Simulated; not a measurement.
**SiO2: from a guess to a relaxed structure**

Where does this trial cell of SiO2 go when cell and atoms are let free?

Method: DFT PBE, scalar-relativistic, plane waves, PAW.

**1. The starting structure**

The structure is triclinic, space group P-1 (No. 2). The conventional cell has a = 2.659 Å, b = 2.710 Å, c = 16.000 Å, α = 90.00°, β = 90.00°, γ = 118.74°. Around Si (site symmetry -1) lie 6 O at 1.79 to 1.82 Å. O (site symmetry 1) is surrounded by 3 Si at 1.79 to 1.82 Å.

Structure file:

```
Si O
1.0
     2.65865    0.00000    0.00000
    -1.30277    2.37584    0.00000
     0.00000    0.00000   16.00000
Si O
1 2
Direct
  0.50000 0.50000 0.50000
  0.83269 0.16401 0.55652
  0.16731 0.83599 0.44348
```

A structure generator made this guess: species swapped into a sheet modelled on a layer of CoO2, with Si on the Co sites. Lengths come from tabulated atomic sizes and are only a guess.

Only a and b are periodic; c spans vacuum, so the box's volume, pressure and space group aren't properties of the sheet.

**2. A first look at the guess**

File input.yaml:

```yaml
crystal:
  lattice:
    - [2.65865441, 0.0, 0.0]
    - [-1.30277044, 2.37584478, 0.0]
    - [0.0, 0.0, 16.0]
  atoms:
    - { symbol: Si, position: [0.5, 0.5, 0.5] }
    - { symbol: O, position: [0.83268748, 0.1640106, 0.55651769] }
    - { symbol: O, position: [0.16731252, 0.8359894, 0.44348231] }
  periodic: [true, true, false]
basis:
  ecutwfc: 420
kpoints:
  mp_grid: { grid: [8, 8, 1] }
hamiltonian:
  xc: pbe
scf:
  occupations: { method: gaussian, width: 0.1 }
  lower_state_search: "off"
output:
  forces: true
  stress: true
  eigenvalues: true
```

Started as:

```sh
> dft run input.yaml --threads 1 --pin off --max-ram 2560MiB --backend cpu --events-out ev --progress --plain --runs-dir out
```

Output (excerpt; [...] marks lines left out):

```text
Warning: crystal.periodic: the lattice vector that does not repeat stood 0.000° off the slab's normal, 16.000 Å along it as the deck builds it. The run solves the slab on a vector along the normal, 27.417 Å long, with every atom where it was (on the deck's vector they left 14.19 Å outside [...]
Warning: RAYON_NUM_THREADS=1 ignored (pool sized by the plan → 1); use --threads N
[...]
Pseudopotentials: kind: paw
Pseudopotential: Si, paw, valence charge 4, recommended cutoff 420 eV (normal), Si.paw
Pseudopotential: O, paw, valence charge 6, recommended cutoff 420 eV (normal), O.paw
Functional definition: PBE
[...]
Crystal: 3 atoms, lattice volume = 173.182 Å³
Basis set: ecut = 420 eV, 3433 PW (Γ), exchange–correlation on 36×40×384 points (8 copies of the dense FFT grid, shifted against one another)
Bands: 12, of which v1, the nominal top of the filled ones, is band 8 counted from 1 (7 counted from 0)
Symmetry: 2 space group operations
Space group: P-1 (ITA 2), of the structure as read, at distance tolerance 5.6e-5 Å
k-points: 34 of 64
[...]
SCF iter   1: F=—  HF=-1773.122800 eV  |F-HF|=—  |Δ(HF+E_count)|=         —  Δρ=1.45e-3  dr2=4.06e-3  ethr=1.77e-3  ⟨swp⟩=14.5  Hψ=5215  notcnv=0
[...]
SCF iter   6: F=-1773.123163 eV  HF=-1773.123163 eV  |F-HF|=5.37e-8  |Δ(HF+E_count)|=   4.78e-7  Δρ=7.51e-6  dr2=6.77e-8  ethr=6.25e-10  ⟨swp⟩=19.4  Hψ=3917  notcnv=0
[...]
SCF converged after 6 iterations
Free energy (F): -1773.123163 eV
[...]
E sigma→0 (E₀):  -1773.123163 eV
Fermi energy:    -5.610413 eV
[...]
--- Forces (eV/Å), atoms counted from 1 ---
  atom   1  Si     0.00000000     0.00000000     0.00000000
  atom   2  O     -0.06381221     0.23000526     0.30231539
  atom   3  O      0.06381221    -0.23000526    -0.30231539
[...]
--- 2D stress c σ (N/m, compression-positive) ---
        3.389162      -1.017306       0.000000
       -1.017306      -2.607326       0.000000
        0.000000       0.000000       0.000000
  P = ½ c Tr σ = 0.3909 N/m
--- Band table (eV; the first three rows and the last of 34) ---
  k-point 0: bands = ["-29.9575", "-26.1459", "-13.3631", "-11.0581", "-10.8127", "-10.0095", "-9.7324", "-9.4441", "-2.3302", "-0.5741 (-0.5744°)", "-0.1908", "-0.0793"]
[...]
  ° read free of the cell's end (the report's vacuum.weakly_bound_levels)
```

It took 7.2 s on 1 thread of Intel Xeon Platinum 8375C at 2.90GHz (Ice Lake), shared host; peak memory 0.44 GiB.

From the probe: largest force 0.39 eV/Å, gap on this mesh 6.56 eV. A guess like this is first relaxed loosely on the coarse mesh.

**3. A loose first relaxation**

input.yaml: that of step 2 with these lines changed.

```diff
@@ -23 +23,6 @@
   eigenvalues: true
+relax:
+  adjacent_minimum: "off"
+  f_tol: 0.04
+  max_steps: 70
+  cell: { stress_2d_tol: 0.16 }
```

Started as:

```sh
> dft run input.yaml --threads 1 --pin off --max-ram 2560MiB --backend cpu --events-out ev --progress --plain --runs-dir out
```

Output:

```text
Warning: crystal.periodic: the lattice vector that does not repeat stood 0.000° off the slab's normal, 16.000 Å along it as the deck builds it. The run solves the slab on a vector along the normal, 27.417 Å long, with every atom where it was (on the deck's vector they left 14.19 Å outside them, and the widest stretch free of ions among them is 0.90 Å). A fractional position that the run reports is one of the run's cell, which starts as this one, and not of the deck's: it goes into a deck with that cell's vectors. The slab on that cell runs as it stands in a deck that lists each atom with its symbol and moment, types crystal.periodic and leaves out crystal.checkpoint, crystal.saddle_side, crystal.structure_sha256, crystal.space_group, crystal.setting, crystal.reduce_to_primitive, crystal.supercell, crystal.defects and each atom's wyckoff. Where those keys changed the vectors of the plane, lay the indices of each lattice_plane and lattice_line anew on these rows. Along the normal they count this vector already. An outside_sphere can name other atoms there (type this run's as sites). In the order of the run's atom list the slab is: crystal.lattice: [[2.65865441, 0.0, 0.0], [-1.30277044, 2.37584478, 0.0], [0.0, -0.0, 27.41713216]]; position: [0.5, 0.49999999999999994, 0.2917883589470212]; position: [0.8326874799999999, 0.16401059999999998, 0.3247707669801741]; position: [0.16731252000000002, 0.8359893999999999, 0.25880595091386827];
Warning: RAYON_NUM_THREADS=1 ignored (pool sized by the plan → 1); use --threads N
crystal.periodic: the lattice vector that does not repeat stood 0.000° off the slab's normal, 16.000 Å along it as the deck builds it. The run solves the slab on a vector along the normal, 27.417 Å long, with every atom where it was (on the deck's vector they left 14.19 Å outside them, and the widest stretch free of ions among them is 0.90 Å). A fractional position that the run reports is one of the run's cell, which starts as this one, and not of the deck's: it goes into a deck with that cell's vectors. The slab on that cell runs as it stands in a deck that lists each atom with its symbol and moment, types crystal.periodic and leaves out crystal.checkpoint, crystal.saddle_side, crystal.structure_sha256, crystal.space_group, crystal.setting, crystal.reduce_to_primitive, crystal.supercell, crystal.defects and each atom's wyckoff. Where those keys changed the vectors of the plane, lay the indices of each lattice_plane and lattice_line anew on these rows. Along the normal they count this vector already. An outside_sphere can name other atoms there (type this run's as sites). In the order of the run's atom list the slab is: crystal.lattice: [[2.65865441, 0.0, 0.0], [-1.30277044, 2.37584478, 0.0], [0.0, -0.0, 27.41713216]]; position: [0.5, 0.49999999999999994, 0.2917883589470212]; position: [0.8326874799999999, 0.16401059999999998, 0.3247707669801741]; position: [0.16731252000000002, 0.8359893999999999, 0.25880595091386827];
Engine: dft, x86_64-unknown-linux-gnu
Pseudopotentials: kind: paw
Pseudopotential: Si, paw, valence charge 4, recommended cutoff 420 eV (normal), Si.paw
Pseudopotential: O, paw, valence charge 6, recommended cutoff 420 eV (normal), O.paw
Functional definition: PBE
  parameter kappa = 0.804
  parameter beta = 0.06672455060314922
  exchange = pbe_x(kappa = kappa, mu = beta*pi^2/3)
  correlation = pbe_c(beta = beta)
Crystal: 3 atoms, lattice volume = 173.182 Å³
Basis set: ecut = 420 eV, 3433 PW (Γ), exchange–correlation on 36×40×384 points (8 copies of the dense FFT grid, shifted against one another)
Bands: 12, of which v1, the nominal top of the filled ones, is band 8 counted from 1 (7 counted from 0)
Symmetry: 2 space group operations
Space group: P-1 (ITA 2), of the structure as read, at distance tolerance 5.6e-5 Å
k-points: 34 of 64
Non-local potential: Si, projectors of the file, l = 0: 2, l = 1: 2, l = 2: 2
Non-local potential: O, projectors of the file, l = 0: 2, l = 1: 2, l = 2: 1
PAW form: soft (Blöchl's): semilocal exchange-correlation on the pseudo side does not see the compensation charge
PAW one-centre angular grid: Si, 110 points (default); XC on 64 Gauss nodes
PAW one-centre angular grid: O, 110 points (default); XC on 64 Gauss nodes
Initial density: superposition of atomic densities (neutral atoms: chi_scale 0, normalization atom), corrected by the library's trained network
Initial wavefunctions: pseudopotential atomic-orbital guess
Functional: x = pbe(κ = 0.804, μ = 0.2195149727645171), c = pbe(β = 0.06672455060314922)
SCF iter   1: F=—  HF=-1773.122800 eV  |F-HF|=—  |Δ(HF+E_count)|=         —  Δρ=1.45e-3  dr2=4.06e-3  ethr=1.77e-3  ⟨swp⟩=14.5  Hψ=5215  notcnv=0
preconditioner: auto → none  [insulator: Δε(μ)=6.549 eV  Ē_g=17.700 eV  σ=0.100 eV  W_gap=1.00  n_scr=16 (ndim 8)  ℏωp=11.3 eV  f_vac=0.817  D(μ)=0.00/eV (n_scr^D=0)  ε∞_Penn≈1.4]
SCF iter   2: F=—  HF=-1773.122521 eV  |F-HF|=—  |Δ(HF+E_count)|=   2.79e-4  Δρ=5.99e-4  dr2=2.34e-4  ethr=2.54e-5  ⟨swp⟩=3.5  Hψ=1328  notcnv=0
SCF iter   3: F=—  HF=-1773.122850 eV  |F-HF|=—  |Δ(HF+E_count)|=   3.29e-4  Δρ=2.58e-4  dr2=5.01e-5  ethr=1.46e-6  ⟨swp⟩=3.3  Hψ=947  notcnv=0
SCF iter   4: F=—  HF=-1773.123164 eV  |F-HF|=—  |Δ(HF+E_count)|=   3.14e-4  Δρ=9.23e-5  dr2=1.19e-5  ethr=3.13e-7  ⟨swp⟩=4.0  Hψ=1156  notcnv=0
SCF iter   5: F=—  HF=-1773.123163 eV  |F-HF|=—  |Δ(HF+E_count)|=   1.86e-6  Δρ=1.44e-5  dr2=1.79e-7  ethr=7.43e-8  ⟨swp⟩=3.3  Hψ=838  notcnv=0
iter 6 did not close the SCF: its close was put off until two iterations running show no level that it waits for move by more than its bar (scf_convergence_deferred on its scf_iter line)
SCF iter   6: F=-1773.123163 eV  HF=-1773.123163 eV  |F-HF|=5.36e-8  |Δ(HF+E_count)|=   4.78e-7  Δρ=7.51e-6  dr2=6.77e-8  ethr=6.25e-10  ⟨swp⟩=19.4  Hψ=3915  notcnv=0
iter 7 did not close the SCF: its close was put off until two iterations running show no level that it waits for move by more than its bar (scf_convergence_deferred on its scf_iter line)
SCF iter   7: F=-1773.123163 eV  HF=-1773.123163 eV  |F-HF|=5.23e-9  |Δ(HF+E_count)|=   1.75e-8  Δρ=2.38e-6  dr2=6.84e-9  ethr=4.23e-10  ⟨swp⟩=4.8  Hψ=2284  notcnv=0
SCF iter   8: F=-1773.123163 eV  HF=-1773.123163 eV  |F-HF|=1.82e-10  |Δ(HF+E_count)|=   1.79e-9  Δρ=4.35e-7  dr2=2.25e-10  ethr=4.27e-11  ⟨swp⟩=4.4  Hψ=2187  notcnv=0
SCF 1 converged in 8 iterations: F = -1773.123163 eV  dr2 = 2.25e-10
relax step   1: F+E_penalty+E_count = -1773.12316300 eV  Δ(F+E_penalty+E_count) = +0.000e0 eV  max|allowed force component| = 3.022e-1 eV/Å  Δτ_max = 0.0000 Å  P = +0.391 N/m  Ω = 173.182 Å³  fix = [c, alpha, beta]  reactions: c +0.000 N/m; alpha +0.000, beta +0.000 N/m/rad  (8 SCF iters, dr2 threshold 1.00e-7 eV, accepted)
Crystal: 3 atoms, lattice volume = 172.699 Å³
Basis set: ecut = 420 eV, 3425 PW (Γ), exchange–correlation on 36×40×384 points (8 copies of the dense FFT grid, shifted against one another)
Initial density: handed on by an earlier stage of this run
Initial wavefunctions: those handed on with the density
iter 1 solved again at ethr=2.42e-5 eV; its pass at ethr=3.10e-3 eV (dr2=3.87e-3 eV) is discarded
SCF iter   1: F=—  HF=-1773.146386 eV  |F-HF|=—  |Δ(HF+E_count)|=         —  Δρ=1.85e-3  dr2=3.62e-3  ethr=2.42e-5  ⟨swp⟩=3.9  Hψ=4554  notcnv=0
preconditioner: auto → none  [insulator: Δε(μ)=6.617 eV  Ē_g=17.810 eV  σ=0.100 eV  W_gap=1.00  n_scr=16 (ndim 8)  ℏωp=11.3 eV  f_vac=0.814  D(μ)=0.00/eV (n_scr^D=0)  ε∞_Penn≈1.4]
SCF iter   2: F=—  HF=-1773.145134 eV  |F-HF|=—  |Δ(HF+E_count)|=   1.25e-3  Δρ=6.77e-4  dr2=3.33e-4  ethr=2.26e-5  ⟨swp⟩=2.6  Hψ=701  notcnv=0
SCF iter   3: F=—  HF=-1773.145074 eV  |F-HF|=—  |Δ(HF+E_count)|=   6.04e-5  Δρ=1.69e-4  dr2=1.85e-5  ethr=2.08e-6  ⟨swp⟩=3.0  Hψ=880  notcnv=0
SCF iter   4: F=—  HF=-1773.145175 eV  |F-HF|=—  |Δ(HF+E_count)|=   1.02e-4  Δρ=3.99e-5  dr2=9.20e-7  ethr=1.15e-7  ⟨swp⟩=3.6  Hψ=900  notcnv=0
SCF iter   5: F=-1773.145176 eV  HF=-1773.145176 eV  |F-HF|=1.33e-8  |Δ(HF+E_count)|=   6.23e-7  Δρ=8.50e-6  dr2=5.18e-8  ethr=1.87e-9  ⟨swp⟩=16.5  Hψ=3581  notcnv=0
SCF 2 converged in 5 iterations: F = -1773.145176 eV  dr2 = 5.18e-8
relax step   2: F+E_penalty+E_count = -1773.14517611 eV  Δ(F+E_penalty+E_count) = -2.201e-2 eV  max|allowed force component| = 1.051e-1 eV/Å  Δτ_max = 0.0170 Å  P = +0.377 N/m  Ω = 172.699 Å³  energy of the carried Pulay correction = +4.054e-4 eV  fix = [c, alpha, beta]  reactions: c +0.000 N/m; alpha +0.000, beta +0.000 N/m/rad  (5 SCF iters, dr2 threshold 3.00e-7 eV, accepted)
Crystal: 3 atoms, lattice volume = 172.725 Å³
Basis set: ecut = 420 eV, 3429 PW (Γ), exchange–correlation on 36×40×384 points (8 copies of the dense FFT grid, shifted against one another)
iter 1 solved again at ethr=1.50e-6 eV; its pass at ethr=3.10e-3 eV (dr2=2.41e-4 eV) is discarded
SCF iter   1: F=—  HF=-1773.147212 eV  |F-HF|=—  |Δ(HF+E_count)|=         —  Δρ=4.76e-4  dr2=2.76e-4  ethr=1.50e-6  ⟨swp⟩=5.5  Hψ=4312  notcnv=0
preconditioner: auto → none  [insulator: Δε(μ)=6.609 eV  Ē_g=17.801 eV  σ=0.100 eV  W_gap=1.00  n_scr=16 (ndim 8)  ℏωp=11.3 eV  f_vac=0.814  D(μ)=0.00/eV (n_scr^D=0)  ε∞_Penn≈1.4]
SCF iter   2: F=—  HF=-1773.147172 eV  |F-HF|=—  |Δ(HF+E_count)|=   3.94e-5  Δρ=1.72e-4  dr2=2.29e-5  ethr=1.50e-6  ⟨swp⟩=2.4  Hψ=719  notcnv=0
SCF iter   3: F=—  HF=-1773.147168 eV  |F-HF|=—  |Δ(HF+E_count)|=   3.62e-6  Δρ=6.59e-5  dr2=3.07e-6  ethr=1.43e-7  ⟨swp⟩=3.0  Hψ=855  notcnv=0
SCF iter   4: F=—  HF=-1773.147168 eV  |F-HF|=—  |Δ(HF+E_count)|=   6.17e-8  Δρ=2.24e-5  dr2=5.64e-7  ethr=1.92e-8  ⟨swp⟩=3.4  Hψ=915  notcnv=0
SCF iter   5: F=-1773.147168 eV  HF=-1773.147168 eV  |F-HF|=5.32e-9  |Δ(HF+E_count)|=   1.13e-7  Δρ=4.74e-6  dr2=9.55e-9  ethr=1.87e-9  ⟨swp⟩=14.8  Hψ=3300  notcnv=0
SCF 3 converged in 5 iterations: F = -1773.147168 eV  dr2 = 9.55e-9
relax step   3: F+E_penalty+E_count = -1773.14716832 eV  Δ(F+E_penalty+E_count) = -1.992e-3 eV  max|allowed force component| = 1.001e-1 eV/Å  Δτ_max = 0.0030 Å  P = +0.173 N/m  Ω = 172.725 Å³  energy of the carried Pulay correction = +3.837e-4 eV  fix = [c, alpha, beta]  reactions: c -0.000 N/m; alpha -0.000, beta -0.000 N/m/rad  (5 SCF iters, dr2 threshold 3.00e-7 eV, accepted)
Crystal: 3 atoms, lattice volume = 172.840 Å³
iter 1 solved again at ethr=6.10e-6 eV; its pass at ethr=3.10e-3 eV (dr2=9.76e-4 eV) is discarded
SCF iter   1: F=—  HF=-1773.148750 eV  |F-HF|=—  |Δ(HF+E_count)|=         —  Δρ=9.21e-4  dr2=1.11e-3  ethr=6.10e-6  ⟨swp⟩=4.7  Hψ=4165  notcnv=0
preconditioner: auto → none  [insulator: Δε(μ)=6.607 eV  Ē_g=17.797 eV  σ=0.100 eV  W_gap=1.00  n_scr=16 (ndim 8)  ℏωp=11.3 eV  f_vac=0.814  D(μ)=0.00/eV (n_scr^D=0)  ε∞_Penn≈1.4]
SCF iter   2: F=—  HF=-1773.148344 eV  |F-HF|=—  |Δ(HF+E_count)|=   4.06e-4  Δρ=3.51e-4  dr2=1.16e-4  ethr=6.10e-6  ⟨swp⟩=2.7  Hψ=706  notcnv=0
SCF iter   3: F=—  HF=-1773.148417 eV  |F-HF|=—  |Δ(HF+E_count)|=   7.26e-5  Δρ=8.72e-5  dr2=6.10e-6  ethr=7.22e-7  ⟨swp⟩=2.8  Hψ=835  notcnv=0
SCF iter   4: F=—  HF=-1773.148416 eV  |F-HF|=—  |Δ(HF+E_count)|=   4.35e-7  Δρ=3.45e-5  dr2=1.33e-6  ethr=3.81e-8  ⟨swp⟩=3.5  Hψ=966  notcnv=0
SCF iter   5: F=-1773.148416 eV  HF=-1773.148416 eV  |F-HF|=7.10e-9  |Δ(HF+E_count)|=   3.33e-7  Δρ=4.87e-6  dr2=2.33e-8  ethr=1.87e-9  ⟨swp⟩=15.1  Hψ=3386  notcnv=0
SCF 4 converged in 5 iterations: F = -1773.148416 eV  dr2 = 2.33e-8
relax step   4: F+E_penalty+E_count = -1773.14841592 eV  Δ(F+E_penalty+E_count) = -1.248e-3 eV  max|allowed force component| = 6.653e-4 eV/Å  Δτ_max = 0.0078 Å  P = +0.021 N/m  Ω = 172.840 Å³  energy of the carried Pulay correction = +2.864e-4 eV  fix = [c, alpha, beta]  reactions: c -0.000 N/m; alpha -0.000, beta -0.000 N/m/rad  (5 SCF iters, dr2 threshold 3.00e-7 eV, accepted)
Basis set: ecut = 420 eV, 3433 PW (Γ), exchange–correlation on 40×40×384 points (8 copies of the dense FFT grid, shifted against one another)
Initial wavefunctions: pseudopotential atomic-orbital guess (no wavefunctions were taken with the density)
iter 1 solved again at ethr=3.02e-7 eV; its pass at ethr=3.10e-3 eV (dr2=4.84e-5 eV) is discarded
SCF iter   1: F=—  HF=-1773.148201 eV  |F-HF|=—  |Δ(HF+E_count)|=         —  Δρ=7.82e-5  dr2=1.01e-6  ethr=3.02e-7  ⟨swp⟩=6.4  Hψ=7322  notcnv=0
preconditioner: auto → none  [insulator: Δε(μ)=6.608 eV  Ē_g=17.779 eV  σ=0.100 eV  W_gap=1.00  n_scr=16 (ndim 8)  ℏωp=11.3 eV  f_vac=0.814  D(μ)=0.00/eV (n_scr^D=0)  ε∞_Penn≈1.4]
SCF iter   2: F=—  HF=-1773.148483 eV  |F-HF|=—  |Δ(HF+E_count)|=   2.82e-4  Δρ=3.87e-5  dr2=2.29e-7  ethr=6.29e-9  ⟨swp⟩=3.3  Hψ=874  notcnv=0
SCF iter   3: F=—  HF=-1773.148623 eV  |F-HF|=—  |Δ(HF+E_count)|=   1.40e-4  Δρ=1.52e-6  dr2=1.16e-9  ethr=1.43e-9  ⟨swp⟩=3.5  Hψ=1004  notcnv=0
SCF iter   4: F=—  HF=-1773.148624 eV  |F-HF|=—  |Δ(HF+E_count)|=   7.57e-7  Δρ=3.62e-7  dr2=2.25e-10  ethr=1.38e-12  ⟨swp⟩=19.0  Hψ=3805  notcnv=0
SCF iter   5: F=-1773.148624 eV  HF=-1773.148624 eV  |F-HF|=3.59e-11  |Δ(HF+E_count)|=   3.95e-8  Δρ=7.79e-8  dr2=5.60e-12  ethr=1.38e-12  ⟨swp⟩=10.0  Hψ=2406  notcnv=0
SCF 5 converged in 5 iterations: F = -1773.148624 eV  dr2 = 5.60e-12
relax step   5: F+E_penalty+E_count = -1773.14862366 eV  Δ(F+E_penalty+E_count) = -2.077e-4 eV  max|allowed force component| = 1.242e-3 eV/Å  Δτ_max = 0.0000 Å  P = +0.029 N/m  Ω = 172.840 Å³  fix = [c, alpha, beta]  reactions: c -0.000 N/m; alpha -0.000, beta -0.000 N/m/rad  stress off target by 1.28e-1 N/m on what of the cell is left free  SCF on the basis re-selected at this cell (its energy is not comparable with the rows above)  (5 SCF iters)
basis re-selected at this cell: Δ(F+E_penalty+E_count) = -2.077e-4 eV, ΔP = +0.008 N/m vs the last step (what re-selecting the basis moved, of the pressure what is left beyond the Pulay correction that the steps carried, after the strain that the cell walked since its last selection, with what the two solves' SCF thresholds leave and, on support functions, any second-order correction that the steps lacked; it is no measure of the basis error at this ecutwfc). The dense FFT grid was sized anew with the basis: this SCF ran on 20×20×192 points, the steps before it on 18×20×192, so part of this shift can come from that change (see relax.cell in the input reference). This SCF's stress stands 1.28e-1 N/m from its target on what of the cell is left free (relax.cell.stress_2d_tol is 1.60e-1 N/m) and its largest allowed force component is 1.24e-3 eV/Å (relax.f_tol is 4.00e-2 eV/Å): within both
SCF converged after 5 iterations
Free energy (F): -1773.148624 eV
Harris-Foulkes:  -1773.148624 eV  (|F-HF|=3.59e-11)
Internal energy: -1773.148624 eV  (E = F + TS)
E sigma→0 (E₀):  -1773.148624 eV
Fermi energy:    -5.672703 eV
--- Per-component energies (eV) ---
  E_band       = -254.078913
  E_kinetic    = 403.968682
  E_local      = -21986.412605  (includes V_loc(G=0)·N_el)
  E_nonlocal   = 117.825488
  E_hartree    = 10762.451491
  E_xc         = -205.703381
  E_vxc        = -239.309281  (∫ρ·V_xc dr)
  E_paw        = -829.784567  (= ΣΔE_a)
  E_vpaw       = -75.059416  (= ΣTr[D̂ρ^β])
  E_aug_tail   = 0.005040  (compensation charges beyond the density's cutoff)
  E_ewald      = 9964.501229
  E_smearing   = -0.000000  (= −TS)
  E_closure    = 0.000000  (closes the sum)
  Σ components = -1773.148624   (vs F -1773.148624, Δ=0.00e0)
--- Forces (eV/Å), atoms counted from 1 ---
  atom   1  Si     0.00000000     0.00000000     0.00000000
  atom   2  O      0.00069997    -0.00124170     0.00052621
  atom   3  O     -0.00069997     0.00124170    -0.00052621
  max |Σ_I F_I| component: 0.00e0 eV/Å
--- 2D stress c σ (N/m, compression-positive) ---
        0.120991      -0.036618       0.000000
       -0.036618      -0.063369      -0.000000
        0.000000      -0.000000      -0.000000
  P = ½ c Tr σ = 0.0288 N/m
--- Band table (eV; the first three rows and the last of 34) ---
  k-point 0: bands = ["-29.9359", "-26.2093", "-13.4505", "-10.8986", "-10.8906", "-9.8384", "-9.8367", "-9.5408", "-2.3700", "-0.5894 (-0.5897°)", "-0.1864", "-0.0802"]
  k-point 1: bands = ["-29.6681", "-26.1064", "-13.3684", "-12.2179", "-11.2579", "-10.6108", "-9.8161", "-9.1403", "-1.4938 (-1.4938°)", "-0.0757 (-0.0768°)", "0.3156", "0.4477"]
  k-point 2: bands = ["-28.9144", "-25.8952", "-14.4954", "-13.4859", "-11.9251", "-11.5054", "-9.9394", "-9.0265", "-0.2175 (-0.2175°)", "0.6193 (0.6192°)", "1.2441", "1.7974"]
  k-point 33: bands = ["-27.1489", "-26.0911", "-16.9119", "-15.0232", "-12.6628", "-10.5875", "-10.2457", "-9.7696", "-0.9180", "1.4709", "3.7660", "5.5895"]
  ° read free of the cell's end (the report's vacuum.weakly_bound_levels)
--- Relaxed structure (4 steps of the walk, 4 accepted, 1 SCFs on fresh bases) ---
  F+E_penalty+E_count = -1773.14862366 eV   max|allowed force component| = 1.242e-3 eV/Å   (the final SCF, on the basis selected at the relaxed cell)
  cell:  # Å, volume = 172.8403 Å³
    - [2.696517895177093, -0.014740874577455805, -3.097039701396151e-113]
    - [-1.3344968121243024, 2.3451620421684205, -6.359616657094967e-113]
    - [-3.19379406659872e-112, -9.090251063818747e-112, 27.41713216]
  atoms:
    - { symbol: Si, position: [0.5000000000000001, 0.5, 0.2917883589470212] }
    - { symbol: O, position: [0.8333508892550625, 0.16679960387263054, 0.32519132363114167] }
    - { symbol: O, position: [0.1666491107449376, 0.8332003961273695, 0.2583853942629007] }
```

Run time: 35 s. Hardware: 1 thread of Intel Xeon Platinum 8375C at 2.90GHz (Ice Lake), shared host; peak memory 0.47 GiB.

The steps of the relaxation:

```tsv
step	energy from step 1 (eV/cell)	largest force component (eV/Å)	area (Å²)
1	0.0000	0.3022	6.317
2	-0.0220	0.1051	6.299
3	-0.0240	0.1001	6.300
4	-0.0253	0.0007	6.304
5	-0.0255	0.0012	6.304
```

Step 1 is the start. The plane-wave basis is chosen anew at step 5, where the geometry repeats and the energy can jump. The program itself set the box along c to 27.4 Å, to cut off the images.

```tsv
	before	after
a (Å)	2.659	2.697
b (Å)	2.710	2.698
γ (°)	118.7	120.0
area (Å²/atom)	2.11	2.10
thickness between outermost nuclei (Å)	1.81	1.83
shortest distance (Å)	1.790	1.806
layer group	p-1 (No. 2)	p-3m1 (No. 72)
```

[end of part 1 of 2]
